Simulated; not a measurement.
**CaNb3: one candidate structure**

Where does CaNb3 go from the start given, TiAl3 (D0_22) type (I4/mmm, No. 139)?

Program: an electronic-structure code. Level of theory: DFT PBE, scalar-relativistic, plane waves, PAW. These are calculated values, not measurements.

**1. The system as given**

Symmetry: I4/mmm, No. 139, tetragonal system. The conventional cell has a = 4.085 Å, b = 4.085 Å, c = 9.124 Å, α = 90.00°, β = 90.00°, γ = 90.00°. Ca (site symmetry 4/mmm) is surrounded by 12 Nb at 2.89 to 3.06 Å. Nb (site symmetry 4/mmm) is surrounded by 4 Ca at 2.89 Å and 8 Nb at 3.06 Å. Nb (site symmetry -4m2) is surrounded by 8 Nb at 2.89 to 3.06 Å and 4 Ca at 3.06 Å.

As a file:

```cif
data_structure
_symmetry_space_group_name_H-M 'I4/mmm'
_symmetry_Int_Tables_number 139
_cell_length_a 4.0848
_cell_length_b 4.0848
_cell_length_c 9.1245
_cell_angle_alpha 90.000
_cell_angle_beta 90.000
_cell_angle_gamma 90.000
_cell_volume 152.25
loop_
_atom_site_label
_atom_site_type_symbol
_atom_site_symmetry_multiplicity
_atom_site_Wyckoff_symbol
_atom_site_fract_x
_atom_site_fract_y
_atom_site_fract_z
_atom_site_occupancy
Ca1 Ca 2 a 0.00000 0.00000 0.00000 1
Nb1 Nb 2 b 0.50000 0.50000 0.00000 1
Nb2 Nb 4 d 0.50000 0.00000 0.25000 1
```

**2. Quick check of gap, pressure and forces**

Contents of input.yaml:

```yaml
crystal:
  lattice:
    - [-2.0424021114, 2.0424021114, 4.5622488723]
    - [2.0424021114, -2.0424021114, 4.5622488723]
    - [2.0424021114, 2.0424021114, -4.5622488723]
  atoms:
    - { symbol: Ca, position: [0.0, 0.0, 0.0] }
    - { symbol: Nb, position: [0.5, 0.5, 0.0] }
    - { symbol: Nb, position: [0.25, 0.75, 0.5] }
    - { symbol: Nb, position: [0.75, 0.25, 0.5] }
basis:
  ecutwfc: 420
kpoints:
  mp_grid: { grid: [6, 6, 6] }
hamiltonian:
  xc: pbe
scf:
  occupations: { method: gaussian, width: 0.1 }
  lower_state_search: "off"
output:
  forces: true
  stress: true
  eigenvalues: true
```

Launch:

```console
$ dft run input.yaml --threads 1 --pin off --max-ram 2560MiB --backend cpu --events-out ev --progress --plain --runs-dir out
```

Log, shortened:

```text
[...]
SCF converged after 6 iterations
Free energy (F): -15470.550169 eV
[...]
E sigma→0 (E₀):  -15470.533512 eV
Entropy (-TS):   -0.033315 eV (-8.329 meV/atom)
Fermi energy:    15.801647 eV
[...]
--- Forces (eV/Å), atoms counted from 1 ---
  atom   1  Ca     0.00000000     0.00000000     0.00000000
  atom   2  Nb     0.00000000     0.00000000     0.00000000
  atom   3  Nb     0.00000000     0.00000000     0.00000000
  atom   4  Nb     0.00000000     0.00000000     0.00000000
[...]
--- Stress (GPa, compression-positive) ---
        9.052726      -0.000000       0.000000
       -0.000000       9.052726      -0.000000
        0.000000       0.000000       8.636422
  P = ⅓ Tr σ = 8.9140 GPa (89.140 kbar)
--- Band table (eV; the first three rows and the last of 30) ---
[...]
```

Run time: 1.5 s. Hardware: 1 thread of AMD EPYC 9R45 (Zen 5), shared host; peak memory 0.41 GiB.

Read-out: pressure 8.9 GPa, largest force 0.00 eV/Å, gap on this mesh none (metal). Stress or forces are large, so a loose relaxation on a coarse mesh comes first.

**3. A loose first relaxation**

Edit input.yaml of step 2 so:

```diff
@@ -23 +23,6 @@
   eigenvalues: true
+relax:
+  adjacent_minimum: "off"
+  f_tol: 0.04
+  max_steps: 70
+  cell: { stress_tol: 0.4 }
```

Launch:

```console
$ dft run input.yaml --threads 1 --pin off --max-ram 2560MiB --backend cpu --events-out ev --progress --plain --runs-dir out
```

Log:

```text
Warning: RAYON_NUM_THREADS=1 ignored (pool sized by the plan → 1); use --threads N
Engine: dft, x86_64-unknown-linux-gnu
Pseudopotentials: kind: paw
Pseudopotential: Ca, paw, valence charge 10, recommended cutoff 420 eV (normal), Ca.paw
Pseudopotential: Nb, paw, valence charge 13, recommended cutoff 420 eV (normal), Nb.paw
Functional definition: PBE
  parameter kappa = 0.804
  parameter beta = 0.06672455060314922
  exchange = pbe_x(kappa = kappa, mu = beta*pi^2/3)
  correlation = pbe_c(beta = beta)
Crystal: 4 atoms, lattice volume = 76.124 Å³
Basis set: ecut = 420 eV, 1459 PW (Γ), exchange–correlation on 80×80×80 points (8 copies of the dense FFT grid, shifted against one another)
Bands: 30, of which v1, the nominal top of the filled ones, is band 25 counted from 1 (24 counted from 0)
Symmetry: 16 space group operations
Space group: I4/mmm (ITA 139), of the structure as read, at distance tolerance 4.2e-5 Å
k-points: 30 of 216
Non-local potential: Ca, projectors of the file, l = 0: 3, l = 1: 2, l = 2: 2
Non-local potential: Nb, projectors of the file, l = 0: 3, l = 1: 2, l = 2: 2, l = 3: 1
PAW form: soft (Blöchl's): semilocal exchange-correlation on the pseudo side does not see the compensation charge
PAW one-centre angular grid: Ca, 110 points (default); XC on 64 Gauss nodes
PAW one-centre angular grid: Nb, 590 points (default); XC on 64 Gauss nodes
Initial density: superposition of atomic densities (neutral atoms: chi_scale 0, normalization atom), corrected by the library's trained network
Initial wavefunctions: pseudopotential atomic-orbital guess
Functional: x = pbe(κ = 0.804, μ = 0.2195149727645171), c = pbe(β = 0.06672455060314922)
SCF iter   1: F=—  HF=-15470.557331 eV  |F-HF|=—  |Δ(HF+E_count)|=         —  Δρ=6.92e-3  dr2=3.95e-2  ethr=1.77e-3  ⟨swp⟩=5.0  Hψ=3852  notcnv=0
preconditioner: auto → Kerker (q_TF=auto, 2.535 Å⁻¹)  [metal: Δε(μ)=0.031 eV  Ē_g=2.967 eV  σ=0.100 eV  W_gap=0.17  n_scr=14 (ndim 8)  ℏωp=17.5 eV  f_vac=0.000  D(μ)=6.64/eV (n_scr^D=76)]
SCF iter   2: F=—  HF=-15470.551492 eV  |F-HF|=—  |Δ(HF+E_count)|=   5.84e-3  Δρ=3.47e-3  dr2=9.69e-3  ethr=8.07e-5  ⟨swp⟩=1.0  Hψ=1140  notcnv=0
SCF iter   3: F=—  HF=-15470.550193 eV  |F-HF|=—  |Δ(HF+E_count)|=   1.30e-3  Δρ=6.50e-4  dr2=3.10e-4  ethr=1.98e-5  ⟨swp⟩=2.0  Hψ=1226  notcnv=0
SCF iter   4: F=—  HF=-15470.550172 eV  |F-HF|=—  |Δ(HF+E_count)|=   2.11e-5  Δρ=2.16e-4  dr2=3.52e-5  ethr=6.33e-7  ⟨swp⟩=2.1  Hψ=1121  notcnv=0
SCF iter   5: F=—  HF=-15470.550169 eV  |F-HF|=—  |Δ(HF+E_count)|=   2.34e-6  Δρ=3.99e-5  dr2=1.13e-6  ethr=7.19e-8  ⟨swp⟩=2.3  Hψ=1228  notcnv=0
SCF iter   6: F=-15470.550169 eV  HF=-15470.550169 eV  |F-HF|=3.18e-8  |Δ(HF+E_count)|=   7.29e-8  Δρ=9.86e-6  dr2=8.10e-8  ethr=2.04e-10  ⟨swp⟩=5.8  Hψ=3561  notcnv=0
SCF 1 converged in 6 iterations: F = -15470.550169 eV  dr2 = 8.10e-8
relax step   1: F+E_penalty+E_count = -15470.55016907 eV  Δ(F+E_penalty+E_count) = +0.000e0 eV  max|allowed force component| = 8.674e-19 eV/Å  Δτ_max = 0.0000 Å  P = +8.914 GPa  Ω = 76.124 Å³  (6 SCF iters, dr2 threshold 1.00e-7 eV, accepted)
Crystal: 4 atoms, lattice volume = 87.121 Å³
Basis set: ecut = 420 eV, 1735 PW (Γ), exchange–correlation on 80×80×80 points (8 copies of the dense FFT grid, shifted against one another)
Initial density: handed on by an earlier stage of this run
Initial wavefunctions: those handed on with the density
iter 1 solved again at ethr=2.61e-4 eV; its pass at ethr=3.10e-3 eV (dr2=1.28e-1 eV) is discarded
SCF iter   1: F=—  HF=-15470.643929 eV  |F-HF|=—  |Δ(HF+E_count)|=         —  Δρ=7.44e-3  dr2=1.29e-1  ethr=2.61e-4  ⟨swp⟩=1.0  Hψ=4720  notcnv=0
preconditioner: auto → Kerker (q_TF=auto, 2.479 Å⁻¹)  [metal: Δε(μ)=0.023 eV  Ē_g=2.610 eV  σ=0.100 eV  W_gap=0.13  n_scr=30 (ndim 8)  ℏωp=16.4 eV  f_vac=0.000  D(μ)=7.06/eV (n_scr^D=76)]
SCF iter   2: F=—  HF=-15470.625464 eV  |F-HF|=—  |Δ(HF+E_count)|=   1.85e-2  Δρ=4.34e-3  dr2=3.82e-2  ethr=2.61e-4  ⟨swp⟩=1.8  Hψ=989  notcnv=0
SCF iter   3: F=—  HF=-15470.618409 eV  |F-HF|=—  |Δ(HF+E_count)|=   7.06e-3  Δρ=1.01e-3  dr2=9.32e-4  ethr=7.80e-5  ⟨swp⟩=2.0  Hψ=1197  notcnv=0
SCF iter   4: F=—  HF=-15470.618320 eV  |F-HF|=—  |Δ(HF+E_count)|=   8.88e-5  Δρ=2.20e-4  dr2=5.02e-5  ethr=1.90e-6  ⟨swp⟩=2.3  Hψ=1304  notcnv=0
SCF iter   5: F=—  HF=-15470.618320 eV  |F-HF|=—  |Δ(HF+E_count)|=   1.08e-7  Δρ=5.17e-5  dr2=1.84e-6  ethr=1.02e-7  ⟨swp⟩=2.0  Hψ=1173  notcnv=0
SCF iter   6: F=-15470.618320 eV  HF=-15470.618320 eV  |F-HF|=7.45e-8  |Δ(HF+E_count)|=   3.00e-7  Δρ=1.30e-5  dr2=1.87e-7  ethr=8.16e-10  ⟨swp⟩=5.9  Hψ=3472  notcnv=0
SCF 2 converged in 6 iterations: F = -15470.618320 eV  dr2 = 1.87e-7
relax step   2: F+E_penalty+E_count = -15470.61832042 eV  Δ(F+E_penalty+E_count) = -6.815e-2 eV  max|allowed force component| = 2.060e-18 eV/Å  Δτ_max = 0.0000 Å  P = -5.415 GPa  Ω = 87.121 Å³  energy of the carried Pulay correction = -1.461e-3 eV  (6 SCF iters, dr2 threshold 4.00e-7 eV, accepted)
Crystal: 4 atoms, lattice volume = 82.608 Å³
Basis set: ecut = 420 eV, 1587 PW (Γ), exchange–correlation on 80×80×80 points (8 copies of the dense FFT grid, shifted against one another)
iter 1 solved again at ethr=4.06e-5 eV; its pass at ethr=3.10e-3 eV (dr2=1.99e-2 eV) is discarded
SCF iter   1: F=—  HF=-15470.711460 eV  |F-HF|=—  |Δ(HF+E_count)|=         —  Δρ=3.16e-3  dr2=2.01e-2  ethr=4.06e-5  ⟨swp⟩=1.0  Hψ=4653  notcnv=0
preconditioner: auto → Kerker (q_TF=auto, 2.501 Å⁻¹)  [metal: Δε(μ)=0.007 eV  Ē_g=2.752 eV  σ=0.100 eV  W_gap=0.04  n_scr=14 (ndim 8)  ℏωp=16.8 eV  f_vac=0.000  D(μ)=6.82/eV (n_scr^D=76)]
SCF iter   2: F=—  HF=-15470.708393 eV  |F-HF|=—  |Δ(HF+E_count)|=   3.07e-3  Δρ=1.81e-3  dr2=5.59e-3  ethr=4.06e-5  ⟨swp⟩=1.7  Hψ=951  notcnv=0
SCF iter   3: F=—  HF=-15470.707373 eV  |F-HF|=—  |Δ(HF+E_count)|=   1.02e-3  Δρ=3.99e-4  dr2=1.27e-4  ethr=1.14e-5  ⟨swp⟩=2.0  Hψ=1152  notcnv=0
SCF iter   4: F=—  HF=-15470.707365 eV  |F-HF|=—  |Δ(HF+E_count)|=   7.19e-6  Δρ=8.01e-5  dr2=5.58e-6  ethr=2.59e-7  ⟨swp⟩=2.4  Hψ=1412  notcnv=0
iter 5 did not close the SCF: its close was put off for the readings that it lacked (scf_convergence_deferred on its scf_iter line)
SCF iter   5: F=-15470.707366 eV  HF=-15470.707366 eV  |F-HF|=1.17e-8  |Δ(HF+E_count)|=   3.17e-7  Δρ=1.84e-5  dr2=2.04e-7  ethr=1.14e-8  ⟨swp⟩=2.0  Hψ=1171  notcnv=0
SCF iter   6: F=-15470.707366 eV  HF=-15470.707366 eV  |F-HF|=1.01e-8  |Δ(HF+E_count)|=   3.89e-8  Δρ=4.52e-6  dr2=2.19e-8  ethr=4.17e-10  ⟨swp⟩=2.5  Hψ=3049  notcnv=0
SCF 3 converged in 6 iterations: F = -15470.707366 eV  dr2 = 2.19e-8
relax step   3: F+E_penalty+E_count = -15470.70736581 eV  Δ(F+E_penalty+E_count) = -8.905e-2 eV  max|allowed force component| = 3.469e-18 eV/Å  Δτ_max = 0.0000 Å  P = -0.552 GPa  Ω = 82.608 Å³  energy of the carried Pulay correction = -8.864e-4 eV  (6 SCF iters, dr2 threshold 4.00e-7 eV, accepted)
[... from here on, the SCF cycles and remarks between the steps are left out ...]
relax step   4: F+E_penalty+E_count = -15470.70919929 eV  Δ(F+E_penalty+E_count) = -1.833e-3 eV  max|allowed force component| = 3.469e-18 eV/Å  Δτ_max = 0.0000 Å  P = +0.091 GPa  Ω = 82.094 Å³  energy of the carried Pulay correction = -8.193e-4 eV  (6 SCF iters, dr2 threshold 4.00e-7 eV, accepted)
relax step   5: F+E_penalty+E_count = -15470.71068329 eV  Δ(F+E_penalty+E_count) = -1.484e-3 eV  max|allowed force component| = 1.518e-18 eV/Å  Δτ_max = 0.0000 Å  P = +0.313 GPa  Ω = 81.924 Å³  energy of the carried Pulay correction = -7.976e-4 eV  (6 SCF iters, accepted)
relax step   6: F+E_penalty+E_count = -15470.73533432 eV  Δ(F+E_penalty+E_count) = -2.465e-2 eV  max|allowed force component| = 8.674e-19 eV/Å  Δτ_max = 0.0000 Å  P = +1.445 GPa  Ω = 81.139 Å³  energy of the carried Pulay correction = -7.001e-4 eV  (6 SCF iters, dr2 threshold 4.00e-7 eV, accepted)
relax step   7: F+E_penalty+E_count = -15470.82682622 eV  Δ(F+E_penalty+E_count) = -9.149e-2 eV  max|allowed force component| = 3.144e-18 eV/Å  Δτ_max = 0.0000 Å  P = +2.138 GPa  Ω = 80.733 Å³  energy of the carried Pulay correction = -6.527e-4 eV  (6 SCF iters, dr2 threshold 4.00e-7 eV, accepted)
relax step   8: F+E_penalty+E_count = -15470.97443204 eV  Δ(F+E_penalty+E_count) = -1.476e-1 eV  max|allowed force component| = 1.193e-18 eV/Å  Δτ_max = 0.0000 Å  P = +2.030 GPa  Ω = 80.414 Å³  energy of the carried Pulay correction = -6.170e-4 eV  (6 SCF iters, dr2 threshold 4.00e-7 eV, accepted)
relax step   9: F+E_penalty+E_count = -15471.07820602 eV  Δ(F+E_penalty+E_count) = -1.038e-1 eV  max|allowed force component| = 3.686e-18 eV/Å  Δτ_max = 0.0000 Å  P = +2.318 GPa  Ω = 79.689 Å³  energy of the carried Pulay correction = -5.258e-4 eV  (6 SCF iters, dr2 threshold 4.00e-7 eV, accepted)
relax step  10: F+E_penalty+E_count = -15471.13547535 eV  Δ(F+E_penalty+E_count) = -5.727e-2 eV  max|allowed force component| = 5.638e-18 eV/Å  Δτ_max = 0.0000 Å  P = +0.604 GPa  Ω = 80.509 Å³  energy of the carried Pulay correction = -6.449e-4 eV  (6 SCF iters, dr2 threshold 4.00e-7 eV, accepted)
relax step  11: F+E_penalty+E_count = -15471.13795127 eV  Δ(F+E_penalty+E_count) = -2.476e-3 eV  max|allowed force component| = 6.072e-18 eV/Å  Δτ_max = 0.0000 Å  P = -0.100 GPa  Ω = 81.032 Å³  energy of the carried Pulay correction = -7.141e-4 eV  (6 SCF iters, dr2 threshold 4.00e-7 eV, accepted)
relax step  12: F+E_penalty+E_count = -15471.15681992 eV  Δ(F+E_penalty+E_count) = -1.887e-2 eV  max|allowed force component| = 5.204e-18 eV/Å  Δτ_max = 0.0000 Å  P = +0.325 GPa  Ω = 81.032 Å³  stress off target by 5.08e-1 GPa  SCF on the basis re-selected at this cell (its energy is not comparable with the rows above)  (6 SCF iters)
relax step  13: F+E_penalty+E_count = -15471.15842549 eV  Δ(F+E_penalty+E_count) = -1.606e-3 eV  max|allowed force component| = 2.602e-18 eV/Å  Δτ_max = 0.0000 Å  P = +0.100 GPa  Ω = 81.244 Å³  energy of the carried Pulay correction = -2.748e-5 eV  (6 SCF iters, dr2 threshold 4.00e-7 eV, accepted)
iter 1 solved again at ethr=3.86e-7 eV; its pass at ethr=3.10e-3 eV (dr2=1.89e-4 eV) is discarded
SCF iter   1: F=—  HF=-15471.158456 eV  |F-HF|=—  |Δ(HF+E_count)|=         —  Δρ=1.42e-5  dr2=1.47e-8  ethr=3.86e-7  ⟨swp⟩=2.6  Hψ=5894  notcnv=0
eigensolver tolerance schedule: the retry pair's looser diagonalisation over-reported the residual by 12879.79 of it (diagonalisation noise at an unbounded share of the residual, at the tolerance the schedule requests for it); recorded, not acted on — ethr = c·dr2/N_el stays at c = 1.0e-1
SCF iter   2: F=—  HF=-15471.158454 eV  |F-HF|=—  |Δ(HF+E_count)|=   1.64e-6  Δρ=7.27e-6  dr2=4.18e-9  ethr=2.99e-11  ⟨swp⟩=2.9  Hψ=1792  notcnv=0
iter 3 did not close the SCF: its close was put off for the readings that it lacked (scf_convergence_deferred on its scf_iter line)
SCF iter   3: F=-15471.158454 eV  HF=-15471.158454 eV  |F-HF|=4.27e-10  |Δ(HF+E_count)|=   5.17e-8  Δρ=9.18e-7  dr2=1.51e-10  ethr=8.53e-12  ⟨swp⟩=2.2  Hψ=1524  notcnv=0
iter 4 did not close the SCF: its close was put off for the readings that it lacked (scf_convergence_deferred on its scf_iter line)
SCF iter   4: F=-15471.158454 eV  HF=-15471.158454 eV  |F-HF|=3.64e-12  |Δ(HF+E_count)|=  4.57e-10  Δρ=2.08e-7  dr2=2.04e-11  ethr=1.00e-12  ⟨swp⟩=1.0  Hψ=900  notcnv=0
iter 5 did not close the SCF: its close was put off for the readings that it lacked (scf_convergence_deferred on its scf_iter line)
SCF iter   5: F=-15471.158454 eV  HF=-15471.158454 eV  |F-HF|=1.82e-12  |Δ(HF+E_count)|=  1.82e-12  Δρ=3.14e-8  dr2=8.13e-13  ethr=1.00e-12  ⟨swp⟩=1.0  Hψ=900  notcnv=0
iter 6 did not close the SCF: its close was put off for the readings that it lacked (scf_convergence_deferred on its scf_iter line)
SCF iter   6: F=-15471.158454 eV  HF=-15471.158454 eV  |F-HF|=3.64e-12  |Δ(HF+E_count)|=  1.82e-12  Δρ=1.09e-8  dr2=1.27e-13  ethr=1.00e-12  ⟨swp⟩=1.0  Hψ=900  notcnv=0
SCF iter   7: F=-15471.158454 eV  HF=-15471.158454 eV  |F-HF|=3.64e-12  |Δ(HF+E_count)|=  1.82e-12  Δρ=3.57e-9  dr2=1.11e-14  ethr=1.00e-12  ⟨swp⟩=1.1  Hψ=1945  notcnv=0
SCF 14 converged in 7 iterations: F = -15471.158454 eV  dr2 = 1.11e-14
relax step  14: F+E_penalty+E_count = -15471.15845406 eV  Δ(F+E_penalty+E_count) = -2.857e-5 eV  max|allowed force component| = 8.674e-19 eV/Å  Δτ_max = 0.0000 Å  P = +0.099 GPa  Ω = 81.244 Å³  stress off target by 1.62e-1 GPa  SCF on the basis re-selected at this cell (its energy is not comparable with the rows above)  (7 SCF iters)
basis re-selected at this cell: Δ(F+E_penalty+E_count) = -2.857e-5 eV, ΔP = -0.000 GPa vs the last step (what re-selecting the basis moved, of the pressure what is left beyond the Pulay correction that the steps carried, after the strain that the cell walked since its last selection, with what the two solves' SCF thresholds leave and, on support functions, any second-order correction that the steps lacked; it is no measure of the basis error at this ecutwfc). This SCF's stress stands 1.62e-1 GPa from its target on what of the cell is left free (relax.cell.stress_tol is 4.00e-1 GPa) and its largest allowed force component is 8.67e-19 eV/Å (relax.f_tol is 4.00e-2 eV/Å): within both
SCF converged after 7 iterations
Free energy (F): -15471.158454 eV
Harris-Foulkes:  -15471.158454 eV  (|F-HF|=3.64e-12)
Internal energy: -15471.127882 eV  (E = F + TS)
E sigma→0 (E₀):  -15471.143168 eV
Entropy (-TS):   -0.030572 eV (-7.643 meV/atom)
Fermi energy:    14.505146 eV
--- Per-component energies (eV) ---
  E_band       = -395.560833
  E_kinetic    = 1461.080336
  E_local      = -2945.010066  (includes V_loc(G=0)·N_el)
  E_nonlocal   = 426.323125
  E_hartree    = 928.951182
  E_xc         = -662.214373
  E_vxc        = -807.870383  (∫ρ·V_xc dr)
  E_paw        = -10079.103405  (= ΣΔE_a)
  E_vpaw       = -387.986229  (= ΣTr[D̂ρ^β])
  E_aug_tail   = 0.000016  (compensation charges beyond the density's cutoff)
  E_ewald      = -4601.154696
  E_smearing   = -0.030572  (= −TS)
  E_closure    = -0.000000  (closes the sum)
  Σ components = -15471.158454   (vs F -15471.158454, Δ=0.00e0)
--- Forces (eV/Å), atoms counted from 1 ---
  atom   1  Ca     0.00000000    -0.00000000     0.00000000
  atom   2  Nb     0.00000000     0.00000000    -0.00000000
  atom   3  Nb    -0.00000000     0.00000000     0.00000000
  atom   4  Nb    -0.00000000     0.00000000     0.00000000
  max |Σ_I F_I| component: 3.47e-18 eV/Å
--- Stress (GPa, compression-positive) ---
        0.161759       0.000000       0.000000
        0.000000       0.161759       0.000000
        0.000000       0.000000      -0.025861
  P = ⅓ Tr σ = 0.0992 GPa (0.992 kbar)
--- Band table (eV; the first three rows and the last of 30) ---
  k-point 0: bands = ["-40.1134", "-40.0597", "-39.6568", "-25.0576", "-16.2446", "-16.2446", "-16.2423", "-16.2079", "-16.1948", "-16.1948", "-15.6551", "-15.6551", "-15.6347", "-6.2367", "-6.2272", "-6.2272", "9.1080", "11.6596", "11.7539", "13.3622", "13.5639", "13.5639", "13.9084", "13.9805", "13.9805", "15.7714", "15.7714", "15.9971", "17.3550", "17.6445"]
  k-point 1: bands = ["-40.1056", "-40.0630", "-39.6615", "-25.0588", "-16.3248", "-16.2893", "-16.2111", "-16.1979", "-16.1760", "-16.1338", "-15.6851", "-15.6347", "-15.6210", "-6.2365", "-6.2331", "-6.2232", "9.6137", "11.9490", "12.1028", "13.0468", "13.3205", "13.3467", "13.4485", "14.3680", "14.4352", "15.6621", "15.6928", "15.8784", "17.0402", "17.5501"]
  k-point 2: bands = ["-40.0893", "-40.0696", "-39.6714", "-25.0613", "-16.3998", "-16.3706", "-16.2468", "-16.1229", "-16.1034", "-16.0865", "-15.7422", "-15.6006", "-15.5990", "-6.2463", "-6.2263", "-6.2153", "10.9026", "12.0782", "12.0871", "12.7229", "12.7755", "13.4632", "13.5198", "14.9312", "15.1852", "15.7665", "15.8118", "15.8722", "16.0188", "17.2523"]
  k-point 29: bands = ["-40.0865", "-40.0674", "-39.6768", "-25.0628", "-16.4159", "-16.4159", "-16.2353", "-16.0811", "-16.0740", "-16.0740", "-15.7628", "-15.6031", "-15.6031", "-6.2579", "-6.2116", "-6.2116", "11.5499", "11.5714", "11.9197", "12.4371", "13.2270", "13.2270", "13.3975", "14.6300", "15.3780", "15.3780", "16.6538", "16.6654", "16.6654", "16.9916"]
--- Relaxed structure (12 steps of the walk, 12 accepted, 2 SCFs on fresh bases) ---
  F+E_penalty+E_count = -15471.15845406 eV   max|allowed force component| = 8.674e-19 eV/Å   (the final SCF, on the basis selected at the relaxed cell)
  cell:  # Å, volume = 81.2440 Å³
    - [-2.3983925668884045, 2.3983925668884045, 3.5309426824100716]
    - [2.3983925668884045, -2.3983925668884045, 3.5309426824100716]
    - [2.3983925668884045, 2.3983925668884045, -3.5309426824100716]
  atoms:
    - { symbol: Ca, position: [2.57651425398148e-35, 5.665011936436423e-34, 5.493922481071926e-34] }
    - { symbol: Nb, position: [0.5, 0.5, 7.119450518365015e-34] }
    - { symbol: Nb, position: [0.24999999999999994, 0.7500000000000001, 0.5000000000000001] }
    - { symbol: Nb, position: [0.7500000000000001, 0.24999999999999994, 0.5000000000000001] }
```

Wall time 23 s (1 thread of AMD EPYC 9R45 (Zen 5), shared host); peak memory 0.43 GiB.

The steps of the relaxation:

| step | E - E(step 1) (eV/cell) | largest force component (eV/Å) | pressure (GPa) | volume (Å³) |
| --- | --- | --- | --- | --- |
| 1 | 0.0000 | 0.0000 | 8.91 | 76.12 |
| 2 | -0.0682 | 0.0000 | -5.41 | 87.12 |
| 3 | -0.1572 | 0.0000 | -0.55 | 82.61 |
| 4 | -0.1590 | 0.0000 | 0.09 | 82.09 |
| 5 | -0.1605 | 0.0000 | 0.31 | 81.92 |
| 6 | -0.1852 | 0.0000 | 1.44 | 81.14 |
| 7 | -0.2767 | 0.0000 | 2.14 | 80.73 |
| 8 | -0.4243 | 0.0000 | 2.03 | 80.41 |
| 9 | -0.5280 | 0.0000 | 2.32 | 79.69 |
| 10 | -0.5853 | 0.0000 | 0.60 | 80.51 |
| 11 | -0.5878 | 0.0000 | -0.10 | 81.03 |
| 12 | -0.6067 | 0.0000 | 0.33 | 81.03 |
| 13 | -0.6083 | 0.0000 | 0.10 | 81.24 |
| 14 | -0.6083 | 0.0000 | 0.10 | 81.24 |

Step 1 is the start. Steps 12, 14 each repeat the geometry before them on a plane-wave basis chosen anew, so the energy can jump there without any move.

Lengths and angles in the start's conventional setting:

|  | before | after | change |
| --- | --- | --- | --- |
| a (Å) | 4.085 | 4.797 | +17.4 % |
| b (Å) | 4.085 | 4.797 | +17.4 % |
| c (Å) | 9.124 | 7.062 | -22.6 % |
| volume (Å³/atom) | 19.03 | 20.31 | +6.7 % |
| shortest distance (Å) | 2.888 | 2.978 | +3.1 % |
| space group (0.01 Å) | I4/mmm | I4/mmm | same |

Forces and stress were held to the start's 16 operations: a distortion of lower symmetry was not tested.

[end of part 1 of 2]
